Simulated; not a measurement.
# Mo2Se3S: band edges up the ladder, part 2 of 4

Aim: the gap, band edges and levels at named points of Mo2Se3S.

DFT PBE+D3(BJ), scalar-relativistic, plane waves, PAW.

**3. Rough relaxation on the coarse mesh**

The input, input.yaml:

```yaml
crystal:
  lattice:
    - [6.53101372, 0.0, 0.0]
    - [-1.63275343, 2.8280119, 0.0]
    - [0.0, 0.0, 12.69930784]
  atoms:
    - { symbol: Mo, position: [0.16666667, 0.66666667, 0.25] }
    - { symbol: Mo, position: [0.66666667, 0.66666667, 0.25] }
    - { symbol: Mo, position: [0.33333333, 0.33333333, 0.75] }
    - { symbol: Mo, position: [0.83333333, 0.33333333, 0.75] }
    - { symbol: Se, position: [0.16666667, 0.66666667, 0.623] }
    - { symbol: Se, position: [0.66666667, 0.66666667, 0.623] }
    - { symbol: Se, position: [0.33333333, 0.33333333, 0.123] }
    - { symbol: Se, position: [0.83333333, 0.33333333, 0.123] }
    - { symbol: Se, position: [0.16666667, 0.66666667, 0.877] }
    - { symbol: S, position: [0.66666667, 0.66666667, 0.877] }
    - { symbol: Se, position: [0.33333333, 0.33333333, 0.377] }
    - { symbol: S, position: [0.83333333, 0.33333333, 0.377] }
basis:
  ecutwfc: 420
kpoints:
  mp_grid: { grid: [8, 8, 2] }
hamiltonian:
  xc: pbe
  dispersion: d3bj
scf:
  occupations: { method: gaussian, width: 0.1 }
output:
  forces: true
  stress: true
  eigenvalues: true
relax:
  adjacent_minimum: "off"
  f_tol: 0.05
  max_steps: 80
  cell: { stress_tol: 0.5 }
```

Command:

```sh
$ dft run input.yaml --threads 4 --pin off --max-ram 10240MiB --backend cpu --events-out ev --progress --plain --runs-dir out
```

Output:

```text
Warning: RAYON_NUM_THREADS=4 ignored (pool sized by the plan → 4); use --threads N
Engine: dft, aarch64-unknown-linux-gnu
Pseudopotentials: kind: paw
Pseudopotential: Mo, paw, valence charge 14, recommended cutoff 420 eV (normal), Mo.paw
Pseudopotential: Se, paw, valence charge 16, recommended cutoff 420 eV (normal), Se.paw
Pseudopotential: S, paw, valence charge 6, recommended cutoff 420 eV (normal), S.paw
Functional definition: PBE
  parameter kappa = 0.804
  parameter beta = 0.06672455060314922
  exchange = pbe_x(kappa = kappa, mu = beta*pi^2/3)
  correlation = pbe_c(beta = beta)
Crystal: 12 atoms, lattice volume = 234.553 Å³
Basis set: ecut = 420 eV, 4615 PW (Γ), exchange–correlation on 90×48×180 points (8 copies of the dense FFT grid, shifted against one another)
Bands: 99, of which v1, the nominal top of the filled ones, is band 82 counted from 1 (81 counted from 0)
Symmetry: 4 space group operations
Space group: Pmn21 (ITA 31), of the structure as read, at distance tolerance 6.2e-5 Å
k-points: 50 of 128
Non-local potential: Mo, projectors of the file, l = 0: 3, l = 1: 2, l = 2: 2, l = 3: 1
Non-local potential: Se, projectors of the file, l = 0: 2, l = 1: 2, l = 2: 3, l = 3: 1
Non-local potential: S, projectors of the file, l = 0: 2, l = 1: 2, l = 2: 2
PAW form: soft (Blöchl's): semilocal exchange-correlation on the pseudo side does not see the compensation charge
PAW one-centre angular grid: Mo, 590 points (default); XC on 64 Gauss nodes
PAW one-centre angular grid: Se, 590 points (default); XC on 64 Gauss nodes
PAW one-centre angular grid: S, 110 points (default); XC on 64 Gauss nodes
Initial density: superposition of atomic densities (neutral atoms: chi_scale 0, normalization atom), corrected by the library's trained network
Initial wavefunctions: pseudopotential atomic-orbital guess
Functional: x = pbe(κ = 0.804, μ = 0.2195149727645171), c = pbe(β = 0.06672455060314922)
SCF iter   1: F=—  HF=-54456.358634 eV  |F-HF|=—  |Δ(HF+E_count)|=         —  Δρ=5.13e-3  dr2=2.56e-2  ethr=1.77e-3  ⟨swp⟩=6.0  Hψ=17409  notcnv=0
preconditioner: auto → Resta (q_TF=auto, 2.570 Å⁻¹)  ε∞=7.3  [insulator: Δε(μ)=0.818 eV  Ē_g=8.170 eV  σ=0.100 eV  W_gap=1.00  n_scr=72 (ndim 8)  ℏωp=20.6 eV  f_vac=0.040  D(μ)=0.00/eV (n_scr^D=0)  ε∞_Penn≈7.3]
SCF iter   2: F=—  HF=-54456.374647 eV  |F-HF|=—  |Δ(HF+E_count)|=   1.60e-2  Δρ=2.98e-3  dr2=7.46e-3  ethr=1.56e-5  ⟨swp⟩=2.0  Hψ=7482  notcnv=0
SCF iter   3: F=—  HF=-54456.381055 eV  |F-HF|=—  |Δ(HF+E_count)|=   6.41e-3  Δρ=1.47e-3  dr2=4.68e-3  ethr=4.55e-6  ⟨swp⟩=2.0  Hψ=5826  notcnv=0
SCF iter   4: F=—  HF=-54456.382436 eV  |F-HF|=—  |Δ(HF+E_count)|=   1.38e-3  Δρ=4.72e-4  dr2=1.22e-3  ethr=2.85e-6  ⟨swp⟩=2.0  Hψ=5829  notcnv=0
SCF iter   5: F=—  HF=-54456.382319 eV  |F-HF|=—  |Δ(HF+E_count)|=   1.17e-4  Δρ=1.13e-4  dr2=2.54e-5  ethr=7.47e-7  ⟨swp⟩=2.0  Hψ=5613  notcnv=0
SCF iter   6: F=—  HF=-54456.382345 eV  |F-HF|=—  |Δ(HF+E_count)|=   2.63e-5  Δρ=3.55e-5  dr2=3.25e-6  ethr=1.55e-8  ⟨swp⟩=2.0  Hψ=6278  notcnv=0  defer=14
SCF iter   7: F=—  HF=-54456.382347 eV  |F-HF|=—  |Δ(HF+E_count)|=   1.84e-6  Δρ=9.54e-6  dr2=4.01e-7  ethr=1.98e-9  ⟨swp⟩=2.0  Hψ=8147  notcnv=0  defer=16
SCF iter   8: F=-54456.382347 eV  HF=-54456.382347 eV  |F-HF|=3.41e-9  |Δ(HF+E_count)|=   1.49e-7  Δρ=3.63e-6  dr2=5.00e-8  ethr=6.10e-11  ⟨swp⟩=9.5  Hψ=21913  notcnv=0
SCF 1 converged in 8 iterations: F = -54456.382347 eV  dr2 = 5.00e-8
relax step   1: F+E_penalty+E_count = -54456.38234677 eV  Δ(F+E_penalty+E_count) = +0.000e0 eV  max|allowed force component| = 1.562e0 eV/Å  Δτ_max = 0.0000 Å  P = +1.630 GPa  Ω = 234.553 Å³  (8 SCF iters, dr2 threshold 1.00e-7 eV, accepted)
Crystal: 12 atoms, lattice volume = 220.060 Å³
Basis set: ecut = 420 eV, 4329 PW (Γ), exchange–correlation on 90×48×180 points (8 copies of the dense FFT grid, shifted against one another)
Initial density: handed on by an earlier stage of this run
Initial wavefunctions: those handed on with the density
iter 1 solved again at ethr=4.04e-4 eV; its pass at ethr=3.10e-3 eV (dr2=6.63e-1 eV) is discarded
SCF iter   1: F=—  HF=-54456.635919 eV  |F-HF|=—  |Δ(HF+E_count)|=         —  Δρ=1.24e-2  dr2=6.70e-1  ethr=4.04e-4  ⟨swp⟩=1.0  Hψ=21095  notcnv=0
preconditioner: auto → Resta (q_TF=auto, 2.598 Å⁻¹)  ε∞=7.8  [insulator: Δε(μ)=0.573 eV  Ē_g=8.149 eV  σ=0.100 eV  W_gap=1.00  n_scr=72 (ndim 8)  ℏωp=21.2 eV  f_vac=0.010  D(μ)=0.00/eV (n_scr^D=0)  ε∞_Penn≈7.8]
SCF iter   2: F=—  HF=-54456.531254 eV  |F-HF|=—  |Δ(HF+E_count)|=   1.05e-1  Δρ=6.48e-3  dr2=1.81e-1  ethr=4.04e-4  ⟨swp⟩=2.0  Hψ=5799  notcnv=0
SCF iter   3: F=—  HF=-54456.497225 eV  |F-HF|=—  |Δ(HF+E_count)|=   3.40e-2  Δρ=1.34e-3  dr2=4.77e-3  ethr=1.10e-4  ⟨swp⟩=2.0  Hψ=7192  notcnv=0
SCF iter   4: F=—  HF=-54456.496939 eV  |F-HF|=—  |Δ(HF+E_count)|=   2.86e-4  Δρ=4.98e-4  dr2=7.38e-4  ethr=2.91e-6  ⟨swp⟩=2.0  Hψ=8844  notcnv=0
SCF iter   5: F=—  HF=-54456.496702 eV  |F-HF|=—  |Δ(HF+E_count)|=   2.37e-4  Δρ=1.54e-4  dr2=8.33e-5  ethr=4.50e-7  ⟨swp⟩=2.0  Hψ=8850  notcnv=0
SCF iter   6: F=—  HF=-54456.496760 eV  |F-HF|=—  |Δ(HF+E_count)|=   5.81e-5  Δρ=4.82e-5  dr2=7.94e-6  ethr=5.08e-8  ⟨swp⟩=2.0  Hψ=6742  notcnv=0
SCF iter   7: F=-54456.496766 eV  HF=-54456.496766 eV  |F-HF|=2.44e-7  |Δ(HF+E_count)|=   6.20e-6  Δρ=1.23e-5  dr2=4.05e-7  ethr=7.32e-10  ⟨swp⟩=6.8  Hψ=20914  notcnv=0
SCF 2 converged in 7 iterations: F = -54456.496766 eV  dr2 = 4.05e-7
relax step   2: F+E_penalty+E_count = -54456.49676619 eV  Δ(F+E_penalty+E_count) = -1.144e-1 eV  max|allowed force component| = 1.091e0 eV/Å  Δτ_max = 0.1963 Å  P = -0.117 GPa  Ω = 220.060 Å³  energy of the carried Pulay correction = +1.973e-3 eV  (7 SCF iters, dr2 threshold 1.20e-6 eV, accepted)
Crystal: 12 atoms, lattice volume = 231.260 Å³
Basis set: ecut = 420 eV, 4539 PW (Γ), exchange–correlation on 90×48×180 points (8 copies of the dense FFT grid, shifted against one another)
iter 1 solved again at ethr=1.56e-4 eV; its pass at ethr=3.10e-3 eV (dr2=2.56e-1 eV) is discarded
SCF iter   1: F=—  HF=-54456.840031 eV  |F-HF|=—  |Δ(HF+E_count)|=         —  Δρ=6.76e-3  dr2=2.57e-1  ethr=1.56e-4  ⟨swp⟩=1.0  Hψ=22032  notcnv=0
preconditioner: auto → Resta (q_TF=auto, 2.576 Å⁻¹)  ε∞=7.5  [insulator: Δε(μ)=0.755 eV  Ē_g=8.103 eV  σ=0.100 eV  W_gap=1.00  n_scr=72 (ndim 8)  ℏωp=20.7 eV  f_vac=0.031  D(μ)=0.00/eV (n_scr^D=0)  ε∞_Penn≈7.5]
SCF iter   2: F=—  HF=-54456.798878 eV  |F-HF|=—  |Δ(HF+E_count)|=   4.12e-2  Δρ=3.81e-3  dr2=4.58e-2  ethr=1.56e-4  ⟨swp⟩=2.0  Hψ=6584  notcnv=0
SCF iter   3: F=—  HF=-54456.790217 eV  |F-HF|=—  |Δ(HF+E_count)|=   8.66e-3  Δρ=1.86e-3  dr2=2.51e-2  ethr=2.79e-5  ⟨swp⟩=2.0  Hψ=6568  notcnv=0
SCF iter   4: F=—  HF=-54456.787489 eV  |F-HF|=—  |Δ(HF+E_count)|=   2.73e-3  Δρ=7.04e-4  dr2=1.71e-3  ethr=1.53e-5  ⟨swp⟩=2.0  Hψ=5945  notcnv=0
SCF iter   5: F=—  HF=-54456.787769 eV  |F-HF|=—  |Δ(HF+E_count)|=   2.79e-4  Δρ=6.88e-4  dr2=2.68e-3  ethr=1.04e-6  ⟨swp⟩=2.0  Hψ=6284  notcnv=0
SCF iter   6: F=—  HF=-54456.787587 eV  |F-HF|=—  |Δ(HF+E_count)|=   1.82e-4  Δρ=1.23e-4  dr2=7.95e-5  ethr=1.04e-6  ⟨swp⟩=2.0  Hψ=5362  notcnv=0
SCF iter   7: F=—  HF=-54456.787513 eV  |F-HF|=—  |Δ(HF+E_count)|=   7.37e-5  Δρ=4.83e-5  dr2=9.20e-6  ethr=4.85e-8  ⟨swp⟩=2.0  Hψ=8631  notcnv=0
SCF iter   8: F=-54456.787519 eV  HF=-54456.787519 eV  |F-HF|=5.33e-7  |Δ(HF+E_count)|=   5.24e-6  Δρ=1.91e-5  dr2=1.14e-6  ethr=7.32e-10  ⟨swp⟩=4.1  Hψ=22231  notcnv=0
SCF 3 converged in 8 iterations: F = -54456.787519 eV  dr2 = 1.14e-6
relax step   3: F+E_penalty+E_count = -54456.78751911 eV  Δ(F+E_penalty+E_count) = -2.908e-1 eV  max|allowed force component| = 2.224e-1 eV/Å  Δτ_max = 0.0829 Å  P = -0.847 GPa  Ω = 231.260 Å³  energy of the carried Pulay correction = +4.376e-4 eV  (8 SCF iters, dr2 threshold 1.20e-6 eV, accepted)
[... 12 lines left out ...]
relax step   4: F+E_penalty+E_count = -54456.79343723 eV  Δ(F+E_penalty+E_count) = -5.918e-3 eV  max|allowed force component| = 8.242e-2 eV/Å  Δτ_max = 0.0216 Å  P = +0.358 GPa  Ω = 228.830 Å³  energy of the carried Pulay correction = +7.644e-4 eV  (7 SCF iters, dr2 threshold 1.20e-6 eV, accepted)
[... 11 lines left out ...]
relax step   5: F+E_penalty+E_count = -54456.79552522 eV  Δ(F+E_penalty+E_count) = -2.088e-3 eV  max|allowed force component| = 7.301e-3 eV/Å  Δτ_max = 0.0103 Å  P = -0.013 GPa  Ω = 229.562 Å³  energy of the carried Pulay correction = +6.657e-4 eV  (6 SCF iters, dr2 threshold 7.00e-7 eV, accepted)
Initial wavefunctions: pseudopotential atomic-orbital guess (no wavefunctions were taken with the density)
iter 1 solved again at ethr=6.57e-8 eV; its pass at ethr=3.10e-3 eV (dr2=1.08e-4 eV) is discarded
SCF iter   1: F=—  HF=-54456.794934 eV  |F-HF|=—  |Δ(HF+E_count)|=         —  Δρ=3.04e-5  dr2=7.07e-7  ethr=6.57e-8  ⟨swp⟩=3.9  Hψ=31260  notcnv=0
preconditioner: auto → Resta (q_TF=auto, 2.580 Å⁻¹)  ε∞=7.5  [insulator: Δε(μ)=0.716 eV  Ē_g=8.137 eV  σ=0.100 eV  W_gap=1.00  n_scr=72 (ndim 8)  ℏωp=20.8 eV  f_vac=0.026  D(μ)=0.00/eV (n_scr^D=0)  ε∞_Penn≈7.5]
SCF iter   2: F=—  HF=-54456.794844 eV  |F-HF|=—  |Δ(HF+E_count)|=   8.98e-5  Δρ=1.67e-5  dr2=2.80e-7  ethr=4.31e-10  ⟨swp⟩=2.0  Hψ=8760  notcnv=0
SCF iter   3: F=—  HF=-54456.794845 eV  |F-HF|=—  |Δ(HF+E_count)|=   1.24e-7  Δρ=6.60e-6  dr2=1.80e-7  ethr=1.70e-10  ⟨swp⟩=2.0  Hψ=8943  notcnv=0
SCF iter   4: F=—  HF=-54456.794845 eV  |F-HF|=—  |Δ(HF+E_count)|=   1.89e-8  Δρ=3.34e-6  dr2=5.80e-8  ethr=1.10e-10  ⟨swp⟩=2.0  Hψ=5500  notcnv=0
SCF iter   5: F=—  HF=-54456.794845 eV  |F-HF|=—  |Δ(HF+E_count)|=   8.88e-9  Δρ=1.84e-6  dr2=1.26e-8  ethr=3.54e-11  ⟨swp⟩=2.2  Hψ=5943  notcnv=0
SCF iter   6: F=-54456.794845 eV  HF=-54456.794845 eV  |F-HF|=7.86e-10  |Δ(HF+E_count)|=   3.62e-9  Δρ=8.29e-7  dr2=3.18e-9  ethr=7.32e-12  ⟨swp⟩=5.0  Hψ=15723  notcnv=0
SCF 6 converged in 6 iterations: F = -54456.794845 eV  dr2 = 3.18e-9
relax step   6: F+E_penalty+E_count = -54456.79484458 eV  Δ(F+E_penalty+E_count) = +6.806e-4 eV  max|allowed force component| = 7.283e-3 eV/Å  Δτ_max = 0.0000 Å  P = -0.013 GPa  Ω = 229.562 Å³  stress off target by 1.74e-2 GPa  SCF on the basis re-selected at this cell (its energy is not comparable with the rows above)  (6 SCF iters)
basis re-selected at this cell: Δ(F+E_penalty+E_count) = +6.806e-4 eV, ΔP = +0.001 GPa vs the last step (what re-selecting the basis moved, of the pressure what is left beyond the Pulay correction that the steps carried, after the strain that the cell walked since its last selection, with what the two solves' SCF thresholds leave and, on support functions, any second-order correction that the steps lacked; it is no measure of the basis error at this ecutwfc). This SCF's stress stands 1.74e-2 GPa from its target on what of the cell is left free (relax.cell.stress_tol is 5.00e-1 GPa) and its largest allowed force component is 7.28e-3 eV/Å (relax.f_tol is 5.00e-2 eV/Å): within both
SCF converged after 6 iterations
Free energy (F): -54456.794845 eV
Harris-Foulkes:  -54456.794845 eV  (|F-HF|=7.86e-10)
Internal energy: -54456.794845 eV  (E = F + TS)
E sigma→0 (E₀):  -54456.794845 eV
Fermi energy:    12.899051 eV
--- Per-component energies (eV) ---
  E_band       = -2549.979985
  E_kinetic    = 2698.645722
  E_local      = -19882.348593  (includes V_loc(G=0)·N_el)
  E_nonlocal   = -2944.539329
  E_hartree    = 9269.416803
  E_xc         = -1559.109636
  E_vxc        = -1687.870318  (∫ρ·V_xc dr)
  E_paw        = -25473.926147  (= ΣΔE_a)
  E_vpaw       = 727.298601  (= ΣTr[D̂ρ^β])
  E_aug_tail   = -0.003430  (compensation charges beyond the density's cutoff)
  E_ewald      = -16559.303062
  E_disp       = -5.627172  (pairwise vdW)
  E_smearing   = -0.000000  (= −TS)
  E_closure    = 0.000000  (closes the sum)
  Σ components = -54456.794845   (vs F -54456.794845, Δ=0.00e0)
--- Forces (eV/Å), atoms counted from 1 ---
  atom   1  Mo    -0.00005090    -0.00002939    -0.00075562
  atom   2  Mo    -0.00052141    -0.00030104     0.00529185
  atom   3  Mo     0.00005090     0.00002939    -0.00075562
  atom   4  Mo     0.00052141     0.00030104     0.00529185
  atom   5  Se     0.00135388     0.00078166     0.00066057
  atom   6  Se    -0.00278820    -0.00160977     0.00395253
  atom   7  Se    -0.00135388    -0.00078166     0.00066057
  atom   8  Se     0.00278820     0.00160977     0.00395253
  atom   9  Se    -0.00307695    -0.00177648    -0.00185927
  atom  10  S      0.00050850     0.00029358    -0.00728145
  atom  11  Se     0.00307695     0.00177648    -0.00185927
  atom  12  S     -0.00050850    -0.00029358    -0.00728145
  max |Σ_I F_I| component: 1.72e-5 eV/Å
--- Stress (GPa, compression-positive) ---
       -0.009220       0.004697       0.000000
        0.004697      -0.014643       0.000000
        0.000000       0.000000      -0.013746
  P = ⅓ Tr σ = -0.0125 GPa (-0.125 kbar)
--- Band table (eV; the first three rows and the last of 50) ---
  k-point 0: bands = ["-48.7468", "-48.7468", "-48.7033", "-48.7033", "-35.3501", "-35.3501", "-35.3476", "-35.3476", "-35.3355", "-35.3355", "-35.3327", "-35.3327", "-35.3140", "-35.3140", "-35.3101", "-35.3101", "-35.3013", "-35.3013", "-35.2987", "-35.2987", "-35.2955", "-35.2955", "-35.2842", "-35.2842", "-35.2710", "-35.2710", "-35.2686", "-35.2686", "-35.2424", "-35.2424", "-35.2387", "-35.2387", "-35.2263", "-35.2263", "-23.0025", "-23.0024", "-22.9078", "-22.9077", "-22.8373", "-22.8373", "-22.7761", "-22.7761", "-22.6931", "-22.6931", "-22.6845", "-22.6845", "-2.4639", "-2.1125", "-1.4666", "-0.9263", "-0.4558", "-0.3364", "-0.2572", "-0.1565", "5.8330", "6.0257", "6.4031", "6.9555", "7.0942", "7.1691", "7.6714", "8.4746", "8.9393", "8.9946", "9.0807", "9.7589", "9.7889", "9.8603", "9.8680", "9.9077", "10.2183", "10.8420", "10.8589", "10.8773", "10.9354", "11.2164", "11.2616", "11.3246", "11.4125", "11.5948", "11.8119", "12.5459", "14.1144", "14.1676", "14.3560", "14.7386", "14.8365", "14.9193", "14.9209", "14.9658", "15.1084", "15.1197", "15.2540", "15.3340", "15.3662", "15.8948", "16.4863", "16.4870", "17.5656"]
  k-point 1: bands = ["-48.7468", "-48.7468", "-48.7033", "-48.7033", "-35.3501", "-35.3501", "-35.3476", "-35.3476", "-35.3355", "-35.3355", "-35.3327", "-35.3327", "-35.3140", "-35.3140", "-35.3101", "-35.3101", "-35.3013", "-35.3013", "-35.2987", "-35.2987", "-35.2955", "-35.2955", "-35.2842", "-35.2842", "-35.2710", "-35.2710", "-35.2686", "-35.2686", "-35.2424", "-35.2424", "-35.2387", "-35.2387", "-35.2263", "-35.2263", "-23.0025", "-23.0025", "-22.9077", "-22.9077", "-22.8373", "-22.8373", "-22.7761", "-22.7761", "-22.6931", "-22.6931", "-22.6845", "-22.6845", "-2.3267", "-2.3267", "-1.1620", "-1.1620", "-0.4106", "-0.4106", "-0.1912", "-0.1912", "6.1921", "6.1921", "6.3378", "6.3378", "7.0098", "7.0098", "8.1426", "8.1426", "9.0365", "9.0365", "9.7856", "9.7856", "9.8623", "9.8623", "9.9183", "9.9183", "10.1522", "10.1522", "10.8629", "10.8629", "10.9046", "10.9046", "11.3203", "11.3203", "11.4560", "11.4560", "12.3615", "12.3615", "14.1370", "14.1370", "14.5627", "14.5627", "14.8807", "14.8807", "14.9279", "14.9279", "15.2284", "15.2284", "15.2333", "15.2333", "15.7295", "15.7295", "16.1901", "16.1901", "17.9158"]
  k-point 2: bands = ["-48.7433", "-48.7433", "-48.7026", "-48.7026", "-35.3496", "-35.3496", "-35.3477", "-35.3477", "-35.3349", "-35.3349", "-35.3330", "-35.3330", "-35.3140", "-35.3140", "-35.3103", "-35.3103", "-35.3014", "-35.3014", "-35.2987", "-35.2987", "-35.2953", "-35.2952", "-35.2841", "-35.2841", "-35.2704", "-35.2704", "-35.2688", "-35.2688", "-35.2426", "-35.2426", "-35.2387", "-35.2387", "-35.2261", "-35.2261", "-22.9790", "-22.9790", "-22.8983", "-22.8982", "-22.8371", "-22.8371", "-22.8026", "-22.8026", "-22.7304", "-22.7304", "-22.7011", "-22.7011", "-2.2386", "-1.8945", "-1.3316", "-0.8244", "-0.4821", "-0.3481", "-0.2658", "-0.1378", "6.0934", "6.3588", "6.6968", "7.0947", "7.1695", "7.3478", "7.8041", "8.5350", "8.6528", "8.7258", "8.9566", "9.3338", "9.3898", "9.8654", "9.9679", "10.0189", "10.0693", "10.1473", "10.3578", "10.4539", "10.5774", "10.6392", "10.8816", "11.3341", "11.5521", "11.7141", "11.9223", "12.1304", "13.9025", "14.2741", "14.4319", "14.4555", "14.5627", "14.7082", "14.7338", "14.7533", "14.7699", "14.9256", "15.0858", "15.2075", "15.3590", "15.6030", "15.8984", "16.7329", "18.0055"]
  k-point 49: bands = ["-48.7265", "-48.7265", "-48.6947", "-48.6947", "-35.3483", "-35.3483", "-35.3464", "-35.3464", "-35.3343", "-35.3343", "-35.3315", "-35.3315", "-35.3140", "-35.3140", "-35.3112", "-35.3112", "-35.3024", "-35.3024", "-35.2988", "-35.2988", "-35.2939", "-35.2939", "-35.2833", "-35.2833", "-35.2697", "-35.2697", "-35.2669", "-35.2669", "-35.2435", "-35.2435", "-35.2387", "-35.2387", "-35.2253", "-35.2253", "-22.9775", "-22.9775", "-22.9118", "-22.9118", "-22.8536", "-22.8536", "-22.8314", "-22.8314", "-22.8269", "-22.8269", "-22.8128", "-22.8128", "-0.4698", "-0.4698", "-0.4473", "-0.4473", "-0.2032", "-0.2032", "-0.1516", "-0.1516", "6.9000", "6.9000", "6.9331", "6.9331", "7.2037", "7.2037", "7.3157", "7.3157", "8.1057", "8.1057", "8.2496", "8.2496", "8.8645", "8.8645", "9.0083", "9.0083", "9.1516", "9.1516", "9.4008", "9.4008", "10.2886", "10.2886", "10.3403", "10.3403", "11.5736", "11.5736", "11.6590", "11.6590", "13.8656", "13.8656", "14.0223", "14.0223", "14.4598", "14.4598", "14.6131", "14.6131", "15.0175", "15.0175", "15.0343", "15.0343", "16.2980", "16.2980", "16.5145", "16.5145", "19.1204"]
--- Relaxed structure (5 steps of the walk, 5 accepted, 1 SCFs on fresh bases) ---
  F+E_penalty+E_count = -54456.79484458 eV   max|allowed force component| = 7.283e-3 eV/Å   (the final SCF, on the basis selected at the relaxed cell)
  cell:  # Å, volume = 229.5618 Å³
    - [6.485437455221332, -0.002437566901475176, -5.396915833975305e-18]
    - [-1.6224148612353837, 2.8101049706144945, 1.290637117463364e-18]
    - [-1.0494097620006896e-17, -2.631091592253984e-19, 12.59888430235365]
  atoms:
    - { symbol: Mo, position: [0.16170227020915034, 0.6617022702091503, 0.2522033050812723] }
    - { symbol: Mo, position: [0.6686052232150121, 0.6686052232150121, 0.25265102721703125] }
    - { symbol: Mo, position: [0.3382977297908495, 0.3382977297908495, 0.7522033050812721] }
    - { symbol: Mo, position: [0.8313947767849876, 0.3313947767849876, 0.7526510272170309] }
    - { symbol: Se, position: [0.16688506416865923, 0.6668850641686592, 0.6194461408232861] }
    - { symbol: Se, position: [0.6696632067330945, 0.6696632067330943, 0.6165652514695602] }
    - { symbol: Se, position: [0.33311493583134066, 0.33311493583134066, 0.11944614082328618] }
    - { symbol: Se, position: [0.8303367932669055, 0.3303367932669054, 0.1165652514695603] }
    - { symbol: Se, position: [0.16841028908701447, 0.6684102890870145, 0.8858406524588013] }
    - { symbol: S, position: [0.6679736512207018, 0.6679736512207017, 0.8732936229500484] }
    - { symbol: Se, position: [0.3315897109129854, 0.3315897109129854, 0.3858406524588013] }
    - { symbol: S, position: [0.8320263487792979, 0.332026348779298, 0.3732936229500485] }
```

It took 3.9 min on 4 threads of Arm Neoverse V1, shared host; peak memory 1.2 GiB.

Relaxation path:

```
step  E - E(step 1) (eV/cell)  largest force component (eV/Å)  pressure (GPa)  volume (Å³)
   1                   0.0000                          1.5625            1.63       234.55
   2                  -0.1144                          1.0910           -0.12       220.06
   3                  -0.4052                          0.2224           -0.85       231.26
   4                  -0.4111                          0.0824            0.36       228.83
   5                  -0.4132                          0.0073           -0.01       229.56
   6                  -0.4125                          0.0073           -0.01       229.56
```

Step 1 is the start. Step 6 repeats the geometry before it on a plane-wave basis chosen anew for that cell, so its energy need not be comparable with the rows above.

|  | before | after | change |
| --- | --- | --- | --- |
| a (Å) | 6.531 | 6.485 | -0.7 % |
| b (Å) | 3.266 | 3.245 | -0.6 % |
| c (Å) | 12.699 | 12.599 | -0.8 % |
| γ (°) | 120.00 | 120.02 | 0.0 % |
| volume (Å³/atom) | 19.55 | 19.13 | -2.1 % |
| shortest distance (Å) | 2.481 | 2.399 | -3.3 % |
| space group (0.01 Å) | Pmn2_1 | Pmn2_1 | same |

The run keeps the 4 symmetry operations of the start, so it could not have lowered the symmetry.

(Part 2 of 4 ends here.)
